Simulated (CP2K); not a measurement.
# PM6 run of GaHClOF (SMILES [OH][Ga]([F])[Cl])

What is the energy change on altering one bond length of GaHClOF at PM6? 

The results are computed with CP2K 2026.2.

## (1) The structure to begin with

GaHClOF has 5 atoms, charge 0, and is taken as a singlet. As SMILES, `[OH][Ga]([F])[Cl]`. The coordinates come from a PBE0-D4/def2-TZVP relaxation. This is one conformer, not always the lowest.

Bond lengths: O1–Ga2 1.761 Å, Ga2–F3 1.733 Å, Ga2–Cl4 2.115 Å, O1–H5 0.961 Å. Angles: O1–Ga2–F3 117.4°, O1–Ga2–Cl4 124.1°, F3–Ga2–Cl4 118.5°, Ga2–O1–H5 113.2°.

## (2) The energy at PM6

File calc.inp:

```
&GLOBAL
  PROJECT calc
  RUN_TYPE ENERGY
  PRINT_LEVEL MEDIUM
&END GLOBAL
&FORCE_EVAL
  METHOD QS
  &DFT
    &QS
      METHOD PM6
      EPS_DEFAULT 1.0E-10
      &SE
        &COULOMB
          CUTOFF [angstrom] 50
          RC_RANGE [angstrom] 0
        &END COULOMB
        &EXCHANGE
          CUTOFF [angstrom] 50
          RC_RANGE [angstrom] 0
        &END EXCHANGE
      &END SE
    &END QS
    &POISSON
      PERIODIC NONE
      POISSON_SOLVER ANALYTIC
    &END POISSON
    &SCF
      SCF_GUESS ATOMIC
      EPS_SCF 1.0E-07
      MAX_SCF 100
      ADDED_MOS 2
      &DIAGONALIZATION
        ALGORITHM STANDARD
      &END DIAGONALIZATION
      &MIXING
        METHOD DIRECT_P_MIXING
        ALPHA 0.4
      &END MIXING
    &END SCF
    &PRINT
      &MOMENTS
        PERIODIC F
        REFERENCE COM
        MAX_MOMENT 1
      &END MOMENTS
      &MO ON
        ENERGIES T
        OCCUPATION_NUMBERS T
        NDIGITS 6
        &EACH
          QS_SCF 0
        &END EACH
        ADD_LAST NUMERIC
      &END MO
      &HIRSHFELD OFF
      &END HIRSHFELD
    &END PRINT
  &END DFT
  &SUBSYS
    &CELL
      ABC 11.4 13.1 13.6
      PERIODIC NONE
    &END CELL
    &COORD
      O      5.014150     4.982000     7.664400
      Ga     5.450250     6.388900     6.699800
      F      5.083750     6.338600     5.007200
      Cl     6.385850     8.118000     7.479300
      H      5.243550     5.073500     8.592800
    &END COORD
  &END SUBSYS
&END FORCE_EVAL
```

Command:

```bash
OMP_NUM_THREADS=1 cp2k.psmp -i calc.inp > calc.out 2>&1
```

What it wrote, shortened:

```text
CP2K| version string:                                       CP2K version 2026.2
[...]
 GLOBAL| Method name                                                        CP2K
[...]
 GLOBAL| Run type                                                         ENERGY
[...]
                             - Atoms:                                          5
[...]
                             - Spherical basis functions:                     22
[...]
 Number of electrons:                                                         24
[...]
     1 P_Mix/Diag. 0.40E+00    0.0     0.70583091       -36.9169319965 -3.69E+01
[...]
    22 DIIS/Diag.  0.78E-07    0.0     0.00000010       -40.1515568609 -7.82E-14
  *** SCF run converged in    22 steps ***
  Core-core repulsion energy [eV]:                           1079.85962039358515
  Core Hamiltonian energy [eV]:                             -1811.65217893553859
  Two-electron integral energy [eV]:                         -721.57373527483821
  Electronic energy [eV]:                                   -2172.43904657295752
  Total energy [eV]:                                        -1092.57942617937238
  Atomic reference energy [eV]:                              1086.38211819887715
  Heat of formation [kcal/mol]:                              -142.91332843622027
[...]
 SE_DIPOLE| Moment [Debye]         -0.53983937      -0.18342918      -2.25596697
 SE_DIPOLE| Derivative [a.u.]       0.00000000       0.00000000       0.00000000
 ENERGY| Total FORCE_EVAL ( QS ) energy [hartree]            -40.151556860866044
[...]
```

Run time: 0.49 s. Hardware: 1 thread of Arm Neoverse N1, shared host; peak memory 0.14 GiB.

## (3) The distorted shape at the same level

File qs.inp:

```
&GLOBAL
  PROJECT_NAME qs
  RUN_TYPE ENERGY
  PRINT_LEVEL MEDIUM
&END GLOBAL

&FORCE_EVAL
  METHOD QS
  &DFT
    ! Quickstep
    &QS
      METHOD PM6
      EPS_DEFAULT 1.0E-10
      &SE
        &COULOMB
          CUTOFF [angstrom] 50
          RC_RANGE [angstrom] 0
        &END COULOMB
        &EXCHANGE
          CUTOFF [angstrom] 50
          RC_RANGE [angstrom] 0
        &END EXCHANGE
      &END SE
    &END QS
    &POISSON
      PERIODIC NONE
      POISSON_SOLVER ANALYTIC
    &END POISSON
    &SCF
      SCF_GUESS ATOMIC
      EPS_SCF 1.0E-07
      MAX_SCF 100
      ADDED_MOS 2
      &DIAGONALIZATION
        ALGORITHM STANDARD
      &END DIAGONALIZATION
      &MIXING
        METHOD DIRECT_P_MIXING
        ALPHA 0.4
      &END MIXING
    &END SCF
    &PRINT
      &MOMENTS
        PERIODIC F
        REFERENCE COM
        MAX_MOMENT 1
      &END MOMENTS
      &MO ON
        ENERGIES T
        OCCUPATION_NUMBERS T
        NDIGITS 6
        &EACH
          QS_SCF 0
        &END EACH
        ADD_LAST NUMERIC
      &END MO
      &HIRSHFELD OFF
      &END HIRSHFELD
    &END PRINT
  &END DFT
  ! atoms, cell and kinds
  &SUBSYS
    ! box in angstrom
    &CELL
      ABC 11.4 13.1 13.9
      PERIODIC NONE
    &END CELL
    &COORD
      O      5.016004     4.982000     7.983676
      Ga     5.452104     6.388900     7.019077
      F      5.012296     6.328539     4.987924
      Cl     6.387704     8.118000     7.798576
      H      5.245404     5.073500     8.912076
    &END COORD
  &END SUBSYS
&END FORCE_EVAL
```

Command:

```bash
OMP_NUM_THREADS=1 cp2k.psmp qs.inp > qs.out
```

What it wrote, shortened:

```text
CP2K| version string:                                       CP2K version 2026.2
[...]
 GLOBAL| Method name                                                        CP2K
[...]
 GLOBAL| Run type                                                         ENERGY
[...]
                             - Atoms:                                          5
[...]
                             - Spherical basis functions:                     22
[...]
 Number of electrons:                                                         24
[...]
     1 P_Mix/Diag. 0.40E+00    0.0     0.70153283       -37.0074268725 -3.70E+01
[...]
    32 DIIS/Diag.  0.11E-06    0.0     0.00000009       -40.1066257827 -3.55E-14
  *** SCF run converged in    32 steps ***
  Core-core repulsion energy [eV]:                           1029.48402115609497
  Core Hamiltonian energy [eV]:                             -1808.10263037810910
  Two-electron integral energy [eV]:                         -625.47636028581530
  Electronic energy [eV]:                                   -2120.84081052101646
  Total energy [eV]:                                        -1091.35678936492172
  Atomic reference energy [eV]:                              1086.38211819887715
  Heat of formation [kcal/mol]:                              -114.71865146168011
[...]
 SE_DIPOLE| Moment [Debye]         -0.77099890      -0.30464176      -3.12532549
 SE_DIPOLE| Derivative [a.u.]       0.00000000       0.00000000       0.00000000
 ENERGY| Total FORCE_EVAL ( QS ) energy [hartree]            -40.106625782722581
[...]
```

Wall time 0.49 s (1 thread of Arm Neoverse N1, shared host); peak memory 0.14 GiB.

## (4) Results

Level: PM6.

| quantity | value |
| --- | --- |
| first shape: total energy | -40.15156 Eh |
| first shape: dipole moment | 2.33 D |
| first shape: HOMO energy | -12.02 eV |
| first shape: LUMO energy | -2.04 eV |
| first shape: HOMO–LUMO gap | 9.98 eV |
| first shape: heat of formation | -142.9 kcal/mol |
| distorted shape: total energy | -40.10663 Eh |
| distorted shape: dipole moment | 3.23 D |
| distorted shape: HOMO energy | -11.97 eV |
| distorted shape: LUMO energy | -2.72 eV |
| distorted shape: HOMO–LUMO gap | 9.25 eV |
| distorted shape: heat of formation | -114.7 kcal/mol |
| energy change with the Ga2–F3 bond stretched from 1.733 to 2.079 Å | 1.223 eV |

With the Ga2–F3 bond stretched from 1.733 to 2.079 Å the energy rises by 1.22 eV (118 kJ/mol). The first shape isn't relaxed at this level, so the change isn't measured from a minimum.
